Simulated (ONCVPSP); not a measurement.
# Iridium: generating and testing an ONCV potential

Aim: build the potential from the settings below, then test how well it stands in for the atom: other configurations, scattering, ghost states and the plane-wave cutoff that it needs.

The numbers are computed with ONCVPSP 4.0.1 (PBE, scalar-relativistic, spin-unpolarised reference atom).

## (1) The design

The settings as typed:

| Quantity | Value |
| --- | --- |
| element | iridium (Ir, Z = 77) |
| type | optimised norm-conserving Vanderbilt (ONCV) |
| frozen core | [Kr] 4d10 |
| valence charge | 31 |
| reference configuration | 4f14 5s2 5p6 5d7 6s1.75 6p0.25 |
| partial waves | 5s+6s: rc 1.65 bohr, ncon 4, nbas 8, qcut 8.3 1/bohr, 2 projectors; 5p+6p: rc 1.95 bohr, ncon 4, nbas 8, qcut 8.4 1/bohr, 2 projectors; 5d: rc 2.40 bohr, ncon 3, nbas 7, qcut 6.6 1/bohr, 1 projector; 4f: rc 0.60 bohr, ncon 4, nbas 9, qcut 27.6 1/bohr, 1 projector |
| local potential | polynomial inside 0.45 bohr (lpopt 5, dvloc0 0 Ha) |
| core correction | Teter function, fcfact 3.75, rcfact 1.15 |

## (2) Generating the potential

Ir.dat reads:

```
# ATOM AND REFERENCE CONFIGURATION
# atsym  z   nc   nv     iexc    psfile
  Ir 77.00    9    6        4      upf
#
#   n    l    f
    1    0    2.00
    2    0    2.00
    2    1    6.00
    3    0    2.00
    3    1    6.00
    3    2   10.00
    4    0    2.00
    4    1    6.00
    4    2   10.00
    4    3   14.00
    5    0    2.00
    5    1    6.00
    5    2    7.00
    6    0    1.75
    6    1    0.25
#
# PSEUDOPOTENTIAL AND OPTIMIZATION
# lmax
    3
#
#   l,   rc,      ep,       ncon, nbas, qcut
    0    1.65    0.00    4    8    8.30
    1    1.95    0.00    4    8    8.40
    2    2.40    0.00    3    7    6.60
    3    0.60    0.00    4    9   27.60
#
# LOCAL POTENTIAL
# lloc, lpopt,  rc(5),   dvloc0
    4    5    0.45    0.00
#
# VANDERBILT-KLEINMAN-BYLANDER PROJECTORs
# l, nproj, debl
    0    2    2.10
    1    2    1.90
    2    1    0.40
    3    1    2.60
#
# MODEL CORE CHARGE
# icmod, fcfact, rcfact
    3    3.75    1.15
#
# LOG DERIVATIVE ANALYSIS
# epsh1, epsh2, depsh
   -5.00    5.00    0.04
#
# OUTPUT GRID
# rlmax, drl
    6.00    0.01
#
# TEST CONFIGURATIONS
# ncnf
    4
# nvcnf
#   n    l    f
    6
    4    3   14.00
    5    0    2.00
    5    1    6.00
    5    2    7.00
    6    0    2.00
    6    1    0.00
#
    6
    4    3   14.00
    5    0    2.00
    5    1    6.00
    5    2    7.00
    6    0    1.00
    6    1    0.00
#
    6
    4    3   14.00
    5    0    2.00
    5    1    6.00
    5    2    7.00
    6    0    0.00
    6    1    0.00
#
    6
    4    3   14.00
    5    0    2.00
    5    1    6.00
    5    2    6.00
    6    0    2.00
    6    1    1.00
#
```

On the command line:

```sh
$ oncvpsp.x < Ir.dat > Ir.out
```

The output, Ir.out (without the consistency checks and plot data):

```text
ONCVPSP  (Optimized Norm-Conservinng Vanderbilt PSeudopotential)
scalar-relativistic version 4.0.1

#   n    l    f        energy (Ha)
    1    0    2.00    -2.7980670E+03
    2    0    2.00    -4.8948448E+02
    2    1    6.00    -4.2518026E+02
    3    0    2.00    -1.1450156E+02
    3    1    6.00    -9.5702307E+01
    3    2   10.00    -7.5028995E+01
    4    0    2.00    -2.4442081E+01
    4    1    6.00    -1.8277854E+01
    4    2   10.00    -1.0712303E+01
    4    3   14.00    -2.3042289E+00
    5    0    2.00    -3.6198045E+00
    5    1    6.00    -2.0291673E+00
    5    2    7.00    -2.8051541E-01
    6    0    1.75    -2.4595795E-01
    6    1    0.25    -5.4532640E-02

Reference configufation results
  iterations    30
  all-electron total energy (Ha)   -1.78275022D+04

Begin loop to  construct optimized pseudo wave functions
and semi-local pseudopoentials for all angular momenta

Calculating optimized projector #   1

 for l=   0

    Fraction of norm inside rc  0.967808
    Optimizing pswf for qcut=   8.30 a_B^-1,  ecut=  34.45 Ha
    Residual kinetic energy error=  4.21D-07 Ha

    Energy error per electron        Cutoff
         Ha          eV             Ha
         0.01000     0.27211       18.06
         0.00100     0.02721       23.25
         0.00010     0.00272       27.30
         0.00001     0.00027       30.40

Calculating optimized projector #   2

 for l=   0

    Fraction of norm inside rc  0.081393
    Optimizing pswf for qcut=   8.30 a_B^-1,  ecut=  34.45 Ha
    Residual kinetic energy error=  9.08D-07 Ha

    Energy error per electron        Cutoff
         Ha          eV             Ha
         0.01000     0.27211       15.22
         0.00100     0.02721       22.07
         0.00010     0.00272       27.00
         0.00001     0.00027       30.81

Calculating optimized projector #   1

 for l=   1

    Fraction of norm inside rc  0.965524
    Optimizing pswf for qcut=   8.39 a_B^-1,  ecut=  35.19 Ha
    Residual kinetic energy error=  9.61D-09 Ha

    Energy error per electron        Cutoff
         Ha          eV             Ha
         0.01000     0.27211       11.24
         0.00100     0.02721       14.20
         0.00010     0.00272       16.62
         0.00001     0.00027       19.36

Calculating optimized projector #   2

 for l=   1

    Fraction of norm inside rc  0.034507
    Optimizing pswf for qcut=   8.39 a_B^-1,  ecut=  35.19 Ha
    Residual kinetic energy error=  7.12D-09 Ha

    Energy error per electron        Cutoff
         Ha          eV             Ha
         0.01000     0.27211        7.16
         0.00100     0.02721       10.56
         0.00010     0.00272       13.36
         0.00001     0.00027       22.33

Calculating optimized projector #   1

 for l=   2

    Fraction of norm inside rc  0.845189
    Optimizing pswf for qcut=   6.60 a_B^-1,  ecut=  21.76 Ha
    Residual kinetic energy error=  1.72D-07 Ha

    Energy error per electron        Cutoff
         Ha          eV             Ha
         0.01000     0.27211       11.60
         0.00100     0.02721       14.60
         0.00010     0.00272       16.94
         0.00001     0.00027       18.76

Calculating optimized projector #   1

 for l=   3

    Fraction of norm inside rc  0.680450
    Optimizing pswf for qcut=  27.61 a_B^-1,  ecut= 381.15 Ha
    Residual kinetic energy error=  3.59D-05 Ha

    Energy error per electron        Cutoff
         Ha          eV             Ha
         0.01000     0.27211      298.49
         0.00100     0.02721      335.64
         0.00010     0.00272      364.90
         0.00001     0.00027      735.74

Construct Vanderbilt / Kleinmman-Bylander projectors

B matrix Hermiticity error, ll=   0
   1   2    5.5152E-04

  Orthonormal projector coefficients  4.7408E+01  3.2372E+00

B matrix Hermiticity error, ll=   1
   1   2    1.5916E-04

  Orthonormal projector coefficients  3.0808E+01  1.1456E+00

Model core correction analysis
  based on d2Exc/dn_idn_j

d2excae - all-electron derivatives

   -2.847518D-02   -1.124876D-02   -7.701752D-03   -2.921582D-03
   -8.753037D-04   -2.841853D-04
   -1.124864D-02   -2.971702D-02   -2.568387D-02   -1.246530D-02
   -1.653660D-03   -6.675849D-04
   -7.701685D-03   -2.568391D-02   -2.533640D-02   -1.579429D-02
   -2.440520D-03   -6.910067D-04
   -2.921569D-03   -1.246535D-02   -1.579432D-02   -1.786413D-02
   -1.063093D-02   -4.236036D-03
   -8.753004D-04   -1.653594D-03   -2.440275D-03   -1.062980D-02
   -2.384035D-02   -1.737856D-02
   -2.841851D-04   -6.675885D-04   -6.909449D-04   -4.234893D-03
   -1.736328D-02   -2.812116D-02

d2excps - pseudofunction derivatives with no core correction

   -5.438603D-02   -1.878281D-02   -1.209594D-02   -2.712025D-03
   -1.536219D-03   -4.691287D-04
   -1.878281D-02   -2.855439D-02   -2.541104D-02   -1.220447D-02
   -1.626073D-03   -6.582107D-04
   -1.209594D-02   -2.541111D-02   -2.478625D-02   -1.546785D-02
   -2.519906D-03   -7.042272D-04
   -2.712018D-03   -1.220452D-02   -1.546784D-02   -1.865864D-02
   -1.068395D-02   -4.222449D-03
   -1.536232D-03   -1.626016D-03   -2.519668D-03   -1.068284D-02
   -2.379507D-02   -1.737080D-02
   -4.691326D-04   -6.582147D-04   -7.041663D-04   -4.221305D-03
   -1.735550D-02   -2.811845D-02

rms 2nd derivative error    4.793956E-03

rmatch, rhocmatch    0.6132   62.2522

Teter function model core charge with specified parameters

d2excps - pseudofunction derivatives with core correction

   -4.378786D-02   -1.651183D-02   -1.101563D-02   -2.642669D-03
   -1.308222D-03   -4.180818D-04
   -1.651176D-02   -2.771088D-02   -2.488976D-02   -1.217060D-02
   -1.538185D-03   -6.330983D-04
   -1.101559D-02   -2.488981D-02   -2.447936D-02   -1.545523D-02
   -2.464881D-03   -6.889552D-04
   -2.642659D-03   -1.217064D-02   -1.545521D-02   -1.866873D-02
   -1.067813D-02   -4.221166D-03
   -1.308225D-03   -1.538119D-03   -2.464642D-03   -1.067702D-02
   -2.378640D-02   -1.736828D-02
   -4.180835D-04   -6.331007D-04   -6.888937D-04   -4.220023D-03
   -1.735298D-02   -2.811773D-02

rms 2nd derivative error    2.979179E-03

Pseudoatom total energy -489.484438

Diagnostic tests using Vanderbilt-Kleinman-Bylander pseudopotentials
  1 or more projectors used as specified by nproj input data

   l    rcore       rmatch      e in        delta e   norm test  slope test

   0   1.6553017   1.7055602  -3.6198045   0.0000006   1.0002177   1.0001984
   0   1.6553017   1.7055602  -0.2459580   0.0000029   1.0000642   1.0000658

   1   1.9571343   2.0165571  -2.0291673   0.0000018   1.0001932   1.0001874
   1   1.9571343   2.0165571  -0.0545326   0.0000018   1.0000352   1.0000284

   2   2.4129590   2.4862217  -0.2805154  -0.0000045   0.9999951   0.9999938

   3   0.6023077   0.6205951  -2.3042289   0.0004779   1.0000508   0.9999274

 Testing for bound ghosts
   n   l    E NL Schr. Eq   E Basis Diag.   E Cutoff

       0                      -62.949820     96.74  WARNING - GHOST(-)
   1   0       -3.619804       -3.619760     96.74
   2   0       -0.245955       -0.206984     96.74

       1                      -30.379320     79.66  WARNING - GHOST(-)
   2   1       -2.029165       -2.029085     79.66
   3   1       -0.054531        0.012478     79.66

       2                      -10.375684     31.77  WARNING - GHOST(-)
   3   2       -0.280520       -0.280224     31.77

   4   3       -2.303751       -2.289773   1070.84

 Testing for highly-localized positive-energy ghosts
       l    <radius>/rc     E Basis Diag.   E Cutoff

       0        0.222584        0.427235     96.74  WARNING - GHOST(+)

Test configuration 0

   n   l     f        eae           eps        diff
   1   0  2.0000-2798.06701617
   2   0  2.0000 -489.48448491
   2   1  6.0000 -425.18026073
   3   0  2.0000 -114.50155688
   3   1  6.0000  -95.70230684
   3   2 10.0000  -75.02899496
   4   0  2.0000  -24.44208086
   4   1  6.0000  -18.27785411
   4   2 10.0000  -10.71230317
   4   3 14.0000   -2.30422889   -2.30375104    4.78D-04
   5   0  2.0000   -3.61980447   -3.61980390    5.66D-07
   5   1  6.0000   -2.02916732   -2.02916548    1.84D-06
   5   2  7.0000   -0.28051541   -0.28051994   -4.54D-06
   6   0  1.7500   -0.24595795   -0.24595505    2.91D-06
   6   1  0.2500   -0.05453264   -0.05453081    1.83D-06

    Total energies and differences
      AE_ref= -1.78275022D+04  AE_tst= -1.78275022D+04  dif=  0.00D+00
      PS_ref= -4.89484438D+02  PS_tst= -4.89484438D+02  dif=  2.84D-13
      PSP excitation error= -2.84D-13

Test configuration 1

   n   l     f        eae           eps        diff
   1   0  2.0000-2798.04809588
   2   0  2.0000 -489.46589911
   2   1  6.0000 -425.16167727
   3   0  2.0000 -114.48286607
   3   1  6.0000  -95.68361679
   3   2 10.0000  -75.01033426
   4   0  2.0000  -24.42333224
   4   1  6.0000  -18.25911217
   4   2 10.0000  -10.69358011
   4   3 14.0000   -2.28550074   -2.28435284    1.15D-03
   5   0  2.0000   -3.60091853   -3.60072563    1.93D-04
   5   1  6.0000   -2.01014307   -2.01006631    7.68D-05
   5   2  7.0000   -0.26266829   -0.26265229    1.60D-05
   6   0  2.0000   -0.23267220   -0.23266544    6.76D-06

    Total energies and differences
      AE_ref= -1.78275022D+04  AE_tst= -1.78275495D+04  dif= -4.74D-02
      PS_ref= -4.89484438D+02  PS_tst= -4.89531816D+02  dif= -4.74D-02
      PSP excitation error=  1.30D-05

Test configuration 2

   n   l     f        eae           eps        diff
   1   0  2.0000-2798.35470907
   2   0  2.0000 -489.77016094
   2   1  6.0000 -425.46599407
   3   0  2.0000 -114.78754322
   3   1  6.0000  -95.98829847
   3   2 10.0000  -75.31483082
   4   0  2.0000  -24.72827796
   4   1  6.0000  -18.56402584
   4   2 10.0000  -10.99838306
   4   3 14.0000   -2.59031417   -2.59316243   -2.85D-03
   5   0  2.0000   -3.90655020   -3.90767445   -1.12D-03
   5   1  6.0000   -2.31690693   -2.31743619   -5.29D-04
   5   2  7.0000   -0.56312981   -0.56331095   -1.81D-04
   6   0  1.0000   -0.49856597   -0.49861046   -4.45D-05

    Total energies and differences
      AE_ref= -1.78275022D+04  AE_tst= -1.78271865D+04  dif=  3.16D-01
      PS_ref= -4.89484438D+02  PS_tst= -4.89168601D+02  dif=  3.16D-01
      PSP excitation error= -1.26D-04

Test configuration 3

psatom: WARNING lschvkbb convergence error n,l,iter=   3   1   4
ea(ii),et,emin,emax -5.888028E-02 -6.476831E-02 -6.476831E-02 -6.476831E-02
run_config: WARNING for fully non-local PS atom, stg. 1
 WARNING no output for configuration 4

Test configuration 4

   n   l     f        eae           eps        diff
   1   0  2.0000-2798.22493724
   2   0  2.0000 -489.64650790
   2   1  6.0000 -425.34215186
   3   0  2.0000 -114.66218313
   3   1  6.0000  -95.86291798
   3   2 10.0000  -75.19005098
   4   0  2.0000  -24.60197683
   4   1  6.0000  -18.43777548
   4   2 10.0000  -10.87236913
   4   3 14.0000   -2.46388393   -2.45584489    8.04D-03
   5   0  2.0000   -3.77453478   -3.77218248    2.35D-03
   5   1  6.0000   -2.17655425   -2.17561762    9.37D-04
   5   2  6.0000   -0.39718971   -0.39650419    6.86D-04
   6   0  2.0000   -0.30901722   -0.30909963   -8.24D-05
   6   1  1.0000   -0.08843820   -0.08848048   -4.23D-05

    Total energies and differences
      AE_ref= -1.78275022D+04  AE_tst= -1.78272864D+04  dif=  2.16D-01
      PS_ref= -4.89484438D+02  PS_tst= -4.89269068D+02  dif=  2.15D-01
      PSP excitation error=  3.90D-04
```

It took 5.7 s on 1 thread, shared host.

Partial waves on a coarse radial grid (AE all-electron, PS pseudo):

```tsv
r (bohr)	5s AE	5s PS	5p AE	5p PS
0.120	0.3933	0.1465	0.3587	0.0406
0.240	-0.2343	0.3139	-0.1619	0.1559
0.360	-0.6496	0.5027	-0.5853	0.3262
0.480	-0.1125	0.7009	-0.2573	0.5224
0.600	0.5689	0.8846	0.2899	0.7134
0.720	1.0161	1.0235	0.7338	0.8719
0.840	1.1971	1.0939	0.9949	0.9792
0.960	1.1891	1.0870	1.0958	1.0270
1.080	1.0756	1.0114	1.0849	1.0174
1.200	0.9179	0.8886	1.0076	0.9607
1.320	0.7536	0.7442	0.8977	0.8717
1.440	0.6022	0.6004	0.7772	0.7655
1.560	0.4719	0.4718	0.6593	0.6552
1.680	0.3645	0.3644	0.5510	0.5500
1.800	0.2785	0.2784	0.4554	0.4552
1.920	0.2110	0.2109	0.3733	0.3732
2.040	0.1588	0.1587	0.3039	0.3038
2.160	0.1189	0.1189	0.2462	0.2461
2.280	0.0886	0.0886	0.1986	0.1985
2.400	0.0659	0.0658	0.1596	0.1596
2.520	0.0488	0.0488	0.1280	0.1279
2.640	0.0360	0.0360	0.1023	0.1023
2.760	0.0266	0.0266	0.0817	0.0817
2.880	0.0196	0.0196	0.0651	0.0651
3.000	0.0144	0.0144	0.0518	0.0518
3.120	0.0106	0.0106	0.0412	0.0411
```

Densities times 4π (e/bohr³); a dash where the program caps the true core:

```tsv
r (bohr)	pseudo valence	true core	model core
0.120	17.49	–	213
0.360	251.7	396.8	100.1
0.600	65.45	70.74	19.38
0.840	24.91	5.981	0.9479
1.080	12.69	0.4544	0.0007867
1.320	6.637	0.03512	0.0008362
1.560	3.371	0.002813	0.0002167
1.800	1.741	0.0002319	5.024e-06
2.040	0.9632	1.978e-05	4.816e-06
2.280	0.5752	1.743e-06	0
2.520	0.3617	1.745e-07	0
2.760	0.2341	0	0
3.000	0.1542	0	0
```

## (3) Transferability, from the output's test configurations

1 test gave no usable energy difference (4f14 5s2 5p6 5d7 6s0 6p0).

The tests as a table, with energies relative to 4f14 5s2 5p6 5d7 6s1.75 6p0.25.

| valence configuration | charge | ΔE all-electron (eV) | error AE − PS (meV) |
| --- | --- | --- | --- |
| 4f14 5s2 5p6 5d7 6s2 6p0 | 0 | -1.289 | +0.4 |
| 4f14 5s2 5p6 5d7 6s1 6p0 | +1 | 8.591 | -3.4 |
| 4f14 5s2 5p6 5d6 6s2 6p1 | 0 | 5.871 | +11 |

## (4) Does it scatter like the atom?

Taken from the files of the generation run. The phase is arctan(r·R′/R) of the radial function R, unwrapped, with energies in Ha. A pole is an energy at which the radial function vanishes at the test radius. The pseudo phase is shifted by a multiple of π to meet the all-electron one at the reference energy. Levels narrower than the energy grid can be missing from the poles. The last column is the largest difference on the grid between −0.5 and +0.5 Ha.

| channel | radius (bohr) | reference (Ha) | poles AE | poles PS | window around the reference with phases within 0.05 rad (Ha) | largest difference near zero (rad) |
| --- | --- | --- | --- | --- | --- | --- |
| s | 1.68 | -0.25 | -3.29 | -3.29 | below 0.4 | 0.014 |
| p | 1.98 | -0.05 | -1.81, 4.57 | -1.81, 4.45 | the whole range | 0.000 |
| d | 2.44 | -0.28 | -0.00, 3.74 | 0.00, 3.99 | below 1.0 | 0.004 |
| f | 0.61 | -2.30 | 4.70 | 4.93 | the whole range | 0.002 |

Phases (rad) along the scan:

```tsv
E (Ha)	s AE	s PS	p AE	p PS
-4.96	1.154	1.154	1.351	1.351
-4.48	0.945	0.945	1.331	1.331
-4.00	-0.321	-0.321	1.302	1.302
-3.52	-1.448	-1.448	1.258	1.258
-3.04	-1.649	-1.649	1.172	1.172
-2.56	-1.742	-1.742	0.864	0.863
-2.08	-1.812	-1.812	-1.248	-1.248
-1.60	-1.882	-1.883	-1.671	-1.671
-1.12	-1.968	-1.969	-1.802	-1.802
-0.64	-2.091	-2.092	-1.917	-1.917
-0.16	-2.295	-2.295	-2.079	-2.079
0.32	-2.670	-2.684	-2.402	-2.402
0.80	-3.287	-3.268	-3.140	-3.141
1.28	-3.854	-3.841	-3.936	-3.938
1.76	-4.172	-4.164	-4.292	-4.294
2.24	-4.345	-4.339	-4.455	-4.457
2.72	-4.449	-4.444	-4.546	-4.549
3.20	-4.519	-4.515	-4.606	-4.609
3.68	-4.569	-4.565	-4.650	-4.655
4.16	-4.608	-4.604	-4.686	-4.692
4.64	-4.638	-4.635	-4.717	-4.726
```

## (5) Convergence and ghost test

From the same output: the cutoffs (Ha) at which the residual kinetic energy of the hardest occupied pseudo-wave falls to 1 and 0.1 mHa per electron are 336 Ha and 365 Ha.

The program's own ghost test: GHOST(-) flagged for s at -1713.0 eV, p at -826.7 eV, d at -282.3 eV; GHOST(+) flagged for s at 11.6 eV.

Cutoff (Ha) at which the first wave of each channel reaches a given error (Ha per electron):

```tsv
error	s	p	d	f
1.0e-02	18.1	11.2	11.6	298.5
3.2e-03	20.8	12.8	13.2	319.0
1.0e-03	23.2	14.2	14.6	335.6
3.2e-04	25.3	15.5	15.8	351.0
1.0e-04	27.3	16.6	16.9	364.9
3.2e-05	29.0	17.8	18.0	389.1
1.0e-05	30.4	19.4	18.8	735.7
```

## (6) Outcome

| quantity | value |
| --- | --- |
| cutoffs for 1 and 0.1 mHa per electron, occupied waves | 336 Ha and 365 Ha |
| bound ghosts | s at -1712.95 eV, p at -826.66 eV, d at -282.34 eV |
| GHOST(+) flags | s at 12 eV |
| largest miss of a reference level | 13 meV (4f) |
| largest test error (AE − PS) | +11 meV, for 4f14 5s2 5p6 5d6 6s2 6p1 (1 test unsolved) |
| largest phase difference near zero energy, channels read | 0.014 rad |
| rms error of d²Exc/dn², without and with the model core | 4.79 and 2.98 mHa |

What this shows: It has a bound ghost (s, p, d), a state that the atom doesn't have, and that rules the file out. Close by lies the frozen 4d level (-291.5 eV). By total energies transferability is good where solved: the largest error is 11 meV on 5.9 eV, for 4f14 5s2 5p6 5d6 6s2 6p1. Atomic tests can pass in spite of a ghost, since they solve only for the levels asked. Of the tests 1 gave no usable energy difference, which is a warning in itself. By its cutoff, 336 Ha for the looser tolerance, it is very hard. At the looser tolerance the 4f wave is the slowest; 5s needs 23 Ha. The program also flags highly localised states, GHOST(+) (s).
